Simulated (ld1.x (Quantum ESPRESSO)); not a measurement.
# Pseudopotential generation for B: ultrasoft, LDA (PW92)

Aim: build the potential from the settings below, then test how well it stands in for the atom: other configurations, scattering, ghost states and the plane-wave cutoff that it needs.

Method: ld1.x (Quantum ESPRESSO) 7.5, LDA (PW92), scalar-relativistic.

**1. The atom and the settings**

The settings as typed:

| Item | Value |
| --- | --- |
| element | boron (B, Z = 5) |
| type | ultrasoft |
| frozen core | [He] |
| valence charge | 3 |
| reference configuration | 2s2 2p1 |
| partial waves | 2s (bound): rcut 1.15, rcutus 1.50 bohr; 2s channel at -0.3 Ry: rcut 1.15, rcutus 1.50 bohr; 2p (bound): rcut 1.65, rcutus 1.95 bohr; 2p channel at 2.05 Ry: rcut 1.65, rcutus 1.95 bohr; 3d channel at -0.15 Ry: rcut 1.65, rcutus 1.90 bohr |
| local potential | all-electron potential smoothed inside 1.15 bohr (lloc = -1) |
| core correction | not asked for |
| augmentation charge | PSQ, inside the norm-conserving radii |

An earlier all-electron run gives the scale for the radii.

All-electron outer shells of the reference configuration (LDA (PW92), scalar-relativistic, ld1.x):

| shell | level (eV) | outermost node (bohr) | outermost maximum (bohr) |
| --- | --- | --- | --- |
| 1s | -178.67 | – | 0.21 |
| 2s | -9.38 | 0.46 | 1.52 |
| 2p | -3.72 | – | 1.55 |

**2. Generating the potential**

Input file B.in:

```
 &input
   title='B', zed=5., rel=1, dft='PW', iswitch=3,
   config='[He] 2s2 2p1 3d-2',
   nld=3, rlderiv=2.15, eminld=-3.0, emaxld=5.0, deld=0.02
 /
 &inputp
   pseudotype=3, tm=.true., lloc=-1, rcloc=1.15,
   nlcc=.false.,
   which_augfun='PSQ', rmatch_augfun_nc=.true.,
   file_pseudopw='B.UPF', file_wfcaegen='ae.wfc', file_wfcncgen='nc.wfc', file_beta='beta', file_chi='chi', file_wfcusgen='us.wfc'
 /
5
2S  1  0   2.00   0.00  1.15  1.50  0.0
2S  1  0   0.00  -0.30  1.15  1.50  0.0
2P  2  1   1.00   0.00  1.65  1.95  0.0
2P  2  1   0.00   2.05  1.65  1.95  0.0
3D  3  2  -2.00  -0.15  1.65  1.90  0.0
 &test
   configts(1)='2s2 2p1'
 /
```

Launch:

```
ld1.x < B.in > B.out
```

What the program wrote to B.out (without the banner and most projector matrices):

```text
     Program LD1 v.7.5

     !!!!!!!!!!!!!!!!!!! WARNING !!!!!!!!!!!!!!!!!!!!!!!
     Message from routine ld1_readin:
     US requires at least two energies per channel 3D
     !!!!!!!!!!!!!!!!!!!!!!!!!!!!!!!!!!!!!!!!!!!!!!!!!!!
     --------------------------- All-electron run ----------------------------

     B
     scalar relativistic calculation

     atomic number is  5.00
     dft =PW   lsd =0 sic =0 latt =0  beta=0.20 tr2=1.0E-14
     Exchange-correlation= PW
                           (   1   4   0   0   0   0   0)
     mesh =1059 r(mesh) = 101.04461 a.u. xmin = -7.00 dx = 0.01250
     1 Ry =  13.60569312 eV, c = 137.03599908

     n l     nl                  e(Ry)          e(Ha)          e(eV)
     1 0     1S 1( 2.00)       -13.1320        -6.5660      -178.6696
     2 0     2S 1( 2.00)        -0.6897        -0.3448        -9.3836
     2 1     2P 1( 1.00)        -0.2731        -0.1365        -3.7152

     final scf error:  7.5E-15 reached in  31 iterations

     Etot =     -48.701142 Ry,     -24.350571 Ha,    -662.612798 eV

     Ekin =      48.362378 Ry,      24.181189 Ha,     658.003674 eV
     Encl =    -113.027778 Ry,     -56.513889 Ha,   -1537.821262 eV
     Eh   =      23.011916 Ry,      11.505958 Ha,     313.093071 eV
     Exc  =      -7.047659 Ry,      -3.523829 Ha,     -95.888281 eV

     normalization and overlap integrals

     s(1S/1S) =  1.000000  <r> =   0.3322  <r2> =    0.1500  r(max) =   0.2129
     s(2S/2S) =  1.000000  <r> =   1.9653  <r2> =    4.6701  r(max) =   1.5152
     s(2P/2P) =  1.000000  <r> =   2.2893  <r2> =    6.8038  r(max) =   1.5536

     ------------------------ End of All-electron run ------------------------

     --------------------- Generating US pseudopotential ---------------------

      Generating local potential from pseudized AE potential:
      Matching radius rcloc =   1.1500

      Local pseudo, rcloc= 1.151 Estimated cut-off energy=    17.75 Ry
      Wfc-us  2S rcutus= 1.515  Estimated cut-off energy=    19.34 Ry
      Wfc-us  2S rcutus= 1.515  Estimated cut-off energy=    20.03 Ry
      Wfc-us  2P rcutus= 1.946  Estimated cut-off energy=    20.13 Ry
      Wfc-us  2P rcutus= 1.946  Estimated cut-off energy=    38.77 Ry
      Wfc-us  3D rcutus= 1.898  Estimated cut-off energy=    28.12 Ry

     Q pseudized with Bessel functions
     Expected ecutrho=     184.0388 due to l1=  0   l2=  2

     ------------------- End of pseudopotential generation -------------------

     [... the all-electron block is printed once more ...]


     Computing logarithmic derivative in   2.13685
     Computing logarithmic derivative in   2.13685
     Computing the partial wave expansion
     R is outside the sphere for l=    0 j= 0.00
     R is outside the sphere for l=    0 j= 0.00
     R is outside the sphere for l=    1 j= 0.00
     R is outside the sphere for l=    1 j= 0.00
     R is outside the sphere for l=    2 j= 0.00

     ---------------------- Testing the pseudopotential ----------------------

     B
     scalar relativistic calculation

     atomic number is  5.00   valence charge is  3.00
     dft =PW   lsd =0 sic =0 latt =0  beta=0.20 tr2=1.0E-14
     mesh =1059 r(mesh) = 101.04461 xmin = -7.00 dx = 0.01250

     n l     nl             e AE (Ry)        e PS (Ry)    De AE-PS (Ry)
     1 0     2S   1( 2.00)       -0.68969       -0.68969        0.00000
     2 1     2P   1( 1.00)       -0.27307       -0.27307        0.00000

     eps = 1.5E-15  iter =  3

     Etot =     -48.701142 Ry,     -24.350571 Ha,    -662.612798 eV
     Etotps =    -5.162099 Ry,      -2.581049 Ha,     -70.233930 eV

     Ekin =       2.271334 Ry,       1.135667 Ha,      30.903070 eV
     Encl =     -10.952434 Ry,      -5.476217 Ha,    -149.015457 eV
     Ehrt =       3.981860 Ry,       1.990930 Ha,      54.175968 eV
     Ecxc =      -1.553870 Ry,      -0.776935 Ha,     -21.141485 eV
     Epseu=       1.091012 Ry,       0.545506 Ha,      14.843973 eV

     ---------------------- End of pseudopotential test ----------------------
```

It took 1.1 s on 1 thread of Neoverse-V1, shared host. (Generation and the later configuration tests together.)

All-electron and pseudo partial waves u(r) = r·R(r), from the program's wave files:

```tsv
r (bohr)	2s AE	2s PS	2p AE	2p PS
0.098	-0.2678	0.0744	0.0265	0.0081
0.195	-0.3046	0.1472	0.0846	0.0316
0.292	-0.2304	0.2185	0.1552	0.0691
0.390	-0.1057	0.2882	0.2289	0.1188
0.488	0.0349	0.3550	0.2993	0.1775
0.585	0.1714	0.4174	0.3629	0.2412
0.682	0.2961	0.4755	0.4192	0.3068
0.780	0.4059	0.5293	0.4684	0.3719
0.878	0.4979	0.5776	0.5099	0.4327
0.975	0.5717	0.6196	0.5438	0.4862
1.072	0.6294	0.6553	0.5710	0.5314
1.170	0.6728	0.6847	0.5920	0.5677
1.268	0.7028	0.7071	0.6073	0.5944
1.365	0.7212	0.7221	0.6174	0.6120
1.463	0.7300	0.7300	0.6231	0.6220
1.560	0.7305	0.7305	0.6249	0.6255
1.658	0.7243	0.7243	0.6233	0.6241
1.755	0.7127	0.7127	0.6188	0.6192
1.852	0.6968	0.6968	0.6120	0.6121
1.950	0.6772	0.6772	0.6030	0.6030
2.047	0.6553	0.6553	0.5925	0.5925
2.145	0.6312	0.6312	0.5805	0.5805
2.242	0.6060	0.6060	0.5674	0.5674
2.340	0.5797	0.5797	0.5534	0.5534
2.438	0.5530	0.5530	0.5387	0.5387
2.535	0.5265	0.5265	0.5236	0.5236
```

**3. Testing the new file in other configurations**

Input file B.test.in:

```
 &input
   title='B', zed=5., rel=1, dft='PW', iswitch=2,
   config='[He] 2s2 2p1 3d-2'
 /
 &test
   file_pseudo='B.UPF', nconf=10,
   configts(1)='2s2 2p1',
   configts(2)='2s2 2p0',
   configts(3)='2s1 2p0',
   configts(4)='2s2 2p0.5',
   configts(5)='2s2 2p1.3',
   configts(6)='2s1 2p2',
   configts(7)='2s1 2p1',
   configts(8)='2s0 2p3',
   configts(9)='2s2 2p1', lsdts(9)=1,
   configts(10)='2s1 2p0', lsdts(10)=1
 /
```

Launch:

```
ld1.x < B.test.in > B.test.out
```

B.test.out, the pseudopotential blocks:

```text
     ---------------------- Testing the pseudopotential ----------------------

     B
     scalar relativistic calculation

     atomic number is  5.00   valence charge is  3.00
     dft =PW   lsd =0 sic =0 latt =0  beta=0.20 tr2=1.0E-14
     mesh =1059 r(mesh) = 101.04461 xmin = -7.00 dx = 0.01250

     n l     nl             e AE (Ry)        e PS (Ry)    De AE-PS (Ry)
     1 0     2S   1( 2.00)       -0.68969       -0.68969        0.00000
     2 1     2P   1( 1.00)       -0.27307       -0.27307        0.00000

     eps = 1.5E-15  iter =  3

     Etot =     -48.701142 Ry,     -24.350571 Ha,    -662.612798 eV
     Etotps =    -5.162099 Ry,      -2.581049 Ha,     -70.233930 eV

     Ekin =       2.271334 Ry,       1.135667 Ha,      30.903070 eV
     Encl =     -10.952434 Ry,      -5.476217 Ha,    -149.015457 eV
     Ehrt =       3.981860 Ry,       1.990930 Ha,      54.175968 eV
     Ecxc =      -1.553870 Ry,      -0.776935 Ha,     -21.141485 eV
     Epseu=       1.091012 Ry,       0.545506 Ha,      14.843973 eV

     ---------------------- End of pseudopotential test ----------------------

     ---------------------- Testing the pseudopotential ----------------------

     B
     [...]
     n l     nl             e AE (Ry)        e PS (Ry)    De AE-PS (Ry)
     1 0     2S   1( 2.00)       -1.42667       -1.42503       -0.00164
     2 1     2P   1( 0.00)       -0.98897       -0.98592       -0.00305

     eps = 1.6E-15  iter =  7

     Etot =     -48.089534 Ry,     -24.044767 Ha,    -654.291436 eV
     Etotps =    -4.551337 Ry,      -2.275668 Ha,     -61.924093 eV
     dEtot_ae =       0.611609 Ry
     dEtot_ps =       0.610762 Ry,   Delta E=       0.000847 Ry

     [...]
     ---------------------- End of pseudopotential test ----------------------

     ---------------------- Testing the pseudopotential ----------------------

     B
     [...]
     n l     nl             e AE (Ry)        e PS (Ry)    De AE-PS (Ry)
     1 0     2S   1( 1.00)       -2.30296       -2.29093       -0.01204  !
     2 1     2P   1( 0.00)       -1.87513       -1.85863       -0.01650  !

     eps = 1.0E-15  iter =  9

     Etot =     -46.230166 Ry,     -23.115083 Ha,    -628.993453 eV
     Etotps =    -2.697599 Ry,      -1.348800 Ha,     -36.702705 eV
     dEtot_ae =       2.470976 Ry
     dEtot_ps =       2.464500 Ry,   Delta E=       0.006477 Ry

     [...]
     ---------------------- End of pseudopotential test ----------------------

     ---------------------- Testing the pseudopotential ----------------------

     B
     [...]
     n l     nl             e AE (Ry)        e PS (Ry)    De AE-PS (Ry)
     1 0     2S   1( 2.00)       -1.03283       -1.03262       -0.00021
     2 1     2P   1( 0.50)       -0.60197       -0.60142       -0.00055

     eps = 8.8E-15  iter =  4

     Etot =     -48.485037 Ry,     -24.242518 Ha,    -659.672530 eV
     Etotps =    -4.946087 Ry,      -2.473044 Ha,     -67.294942 eV
     dEtot_ae =       0.216106 Ry
     dEtot_ps =       0.216012 Ry,   Delta E=       0.000094 Ry

     [...]
     ---------------------- End of pseudopotential test ----------------------

     ---------------------- Testing the pseudopotential ----------------------

     B
     [...]
     n l     nl             e AE (Ry)        e PS (Ry)    De AE-PS (Ry)
     1 0     2S   1( 2.00)       -0.51493       -0.51489       -0.00004
     2 1     2P   1( 1.30)       -0.10955       -0.10959        0.00005

     eps = 8.5E-15  iter =  8

     Etot =     -48.757804 Ry,     -24.378902 Ha,    -663.383713 eV
     Etotps =    -5.218770 Ry,      -2.609385 Ha,     -71.004983 eV
     dEtot_ae =      -0.056661 Ry
     dEtot_ps =      -0.056671 Ry,   Delta E=       0.000010 Ry

     [...]
     ---------------------- End of pseudopotential test ----------------------

     ---------------------- Testing the pseudopotential ----------------------

     B
     [...]
     n l     nl             e AE (Ry)        e PS (Ry)    De AE-PS (Ry)
     1 0     2S   1( 1.00)       -0.72369       -0.72264       -0.00105
     2 1     2P   1( 2.00)       -0.30472       -0.30483        0.00012

     eps = 3.6E-15  iter =  7

     Etot =     -48.283311 Ry,     -24.141656 Ha,    -656.927918 eV
     Etotps =    -4.744848 Ry,      -2.372424 Ha,     -64.556943 eV
     dEtot_ae =       0.417831 Ry
     dEtot_ps =       0.417251 Ry,   Delta E=       0.000580 Ry

     [...]
     ---------------------- End of pseudopotential test ----------------------

     ---------------------- Testing the pseudopotential ----------------------

     B
     [...]
     n l     nl             e AE (Ry)        e PS (Ry)    De AE-PS (Ry)
     1 0     2S   1( 1.00)       -1.43250       -1.43054       -0.00196
     2 1     2P   1( 1.00)       -0.99477       -0.99383       -0.00094

     eps = 1.0E-16  iter =  7

     Etot =     -47.651832 Ry,     -23.825916 Ha,    -648.336199 eV
     Etotps =    -4.113515 Ry,      -2.056758 Ha,     -55.967224 eV
     dEtot_ae =       1.049311 Ry
     dEtot_ps =       1.048584 Ry,   Delta E=       0.000727 Ry

     [...]
     ---------------------- End of pseudopotential test ----------------------

     ---------------------- Testing the pseudopotential ----------------------

     B
     [...]
     n l     nl             e AE (Ry)        e PS (Ry)    De AE-PS (Ry)
     1 0     2S   1( 0.00)       -0.75241       -0.74997       -0.00244
     2 1     2P   1( 3.00)       -0.33148       -0.33136       -0.00012

     eps = 3.9E-16  iter =  7

     Etot =     -47.863337 Ry,     -23.931668 Ha,    -651.213873 eV
     Etotps =    -4.326618 Ry,      -2.163309 Ha,     -58.866636 eV
     dEtot_ae =       0.837806 Ry
     dEtot_ps =       0.835481 Ry,   Delta E=       0.002325 Ry

     [...]
     ---------------------- End of pseudopotential test ----------------------

     ---------------------- Testing the pseudopotential ----------------------

     B
     [...]
     n l     nl             e AE (Ry)        e PS (Ry)    De AE-PS (Ry)
     1 0     2S   1( 1.00)       -0.72065       -0.72257        0.00191
     2 1     2P   1( 1.00)       -0.30103       -0.30346        0.00243
     1 0     2S   2( 1.00)       -0.63820       -0.63238       -0.00582  !
     2 1     2P   2( 0.00)       -0.22693       -0.22087       -0.00606  !

     eps = 8.4E-15  iter =  9

     Etot =     -48.719658 Ry,     -24.359829 Ha,    -662.864716 eV
     Etotps =    -5.182785 Ry,      -2.591393 Ha,     -70.515385 eV
     dEtot_ae =      -0.018516 Ry
     dEtot_ps =      -0.020687 Ry,   Delta E=       0.002171 Ry

     [...]
     ---------------------- End of pseudopotential test ----------------------

     ---------------------- Testing the pseudopotential ----------------------

     B
     [...]
     n l     nl             e AE (Ry)        e PS (Ry)    De AE-PS (Ry)
     1 0     2S   1( 1.00)       -2.37911       -2.37272       -0.00639  !
     2 1     2P   1( 0.00)       -1.94698       -1.94192       -0.00506  !
     1 0     2S   2( 0.00)       -2.11428       -2.02379       -0.09049  !
     2 1     2P   2( 0.00)       -1.70022       -1.58837       -0.11185  !

     eps = 5.9E-15  iter =  7

     Etot =     -46.284461 Ry,     -23.142231 Ha,    -629.732174 eV
     Etotps =    -2.758025 Ry,      -1.379012 Ha,     -37.524839 eV
     dEtot_ae =       2.416681 Ry
     dEtot_ps =       2.404074 Ry,   Delta E=       0.012607 Ry

     [...]
     ---------------------- End of pseudopotential test ----------------------
```

Energies count from the reference configuration 2s2 2p1; the error is all-electron less pseudo. Spin-polarised rows fill open shells by Hund's rule and count from the unpolarised reference.

```csv
valence configuration,charge,ΔE all-electron (eV),error AE − PS (meV)
2s2 2p0,+1,8.321,+12
2s1 2p0,+2,33.619,+88
2s2 2p0.5,+0.5,2.940,+1.3
2s2 2p1.3,-0.3,-0.771,+0.1
2s1 2p2,0,5.685,+7.9
2s1 2p1,+1,14.277,+9.9
2s0 2p3,0,11.399,+32
2s2 2p1 (spin-polarised),0,-0.252,+30
2s1 2p0 (spin-polarised),+2,32.881,+172
```

**4. Scattering by logarithmic derivatives**

Taken from the files of the generation run. The phase is arctan(r·u′/u) with u = r·R, unwrapped, with energies in Ry. A pole is an energy at which the radial function vanishes at the test radius. The pseudo phase is shifted by a multiple of π to meet the all-electron one at the reference energy. Levels narrower than the energy grid can be missing from the poles. Left out: d, where the overlap operator is not positive , so their phases aren't trusted. The last column is the largest difference on the grid between −1 and +1 Ry.

| channel | radius (bohr) | reference (Ry) | poles AE | poles PS | window around the reference with phases within 0.05 rad (Ry) | largest difference near zero (rad) |
| --- | --- | --- | --- | --- | --- | --- |
| s | 2.14 | -0.69 | 0.71 | 0.71 | below 4.4 | 0.000 |
| p | 2.14 | -0.27 | 0.92 | 0.92 | below 3.5 | 0.001 |

Phases (rad) along the scan:

```tsv
E (Ry)	p AE	p PS	s AE	s PS
-3.00	1.273	1.272	1.225	1.225
-2.52	1.237	1.236	1.165	1.165
-2.04	1.185	1.184	1.063	1.063
-1.56	1.098	1.097	0.847	0.847
-1.08	0.921	0.920	0.225	0.225
-0.60	0.405	0.404	-0.859	-0.859
-0.12	-0.801	-0.802	-1.317	-1.317
0.36	-1.353	-1.353	-1.495	-1.495
0.84	-1.549	-1.550	-1.593	-1.593
1.32	-1.661	-1.661	-1.663	-1.663
1.80	-1.750	-1.750	-1.723	-1.724
2.28	-1.845	-1.845	-1.786	-1.787
2.76	-1.976	-1.978	-1.863	-1.864
3.24	-2.209	-2.225	-1.971	-1.975
3.72	-2.739	-2.829	-2.155	-2.166
4.20	-3.624	-3.784	-2.534	-2.567
4.68	-4.148	-4.260	-3.276	-3.343
```

**5. Cutoff and ghost test in a Bessel basis**

A separate test, outside the generator: the pseudo-atom's Hamiltonian at the reference potential is diagonalised in spherical Bessel functions j_l(qr) that vanish at 20 bohr, with q² up to the cutoff.

No cutoffs are read. The overlap operator is not positive in d (lowest eigenvalue -2.420), so the test is not defined there. The ghost test is not conclusive.

**6. Results**

| quantity | value |
| --- | --- |
| cutoffs | not determined |
| bound ghosts | not determined |
| largest test error (AE − PS), unpolarised tests | +88 meV, for 2s1 2p0 |
| largest phase difference near zero energy, channels read | 0.001 rad |
| lowest eigenvalue of the overlap (Bessel basis) | -2.420 (d) |
| density cutoff estimated by the generator | 184 Ry |

**Reading.** The overlap operator is not positive definite in d, so a plane-wave run would break down once the basis is large enough. The worst unpolarised test, 2s1 2p0, is off by 88 meV on 33.6 eV; by total energies transferability rates as fair. No cutoffs are read. Ghosts could not be judged. Near zero energy the phases of the channels with partial waves that could be evaluated agree within 0.001 rad. All of this concerns the isolated atom, not yet a solid.
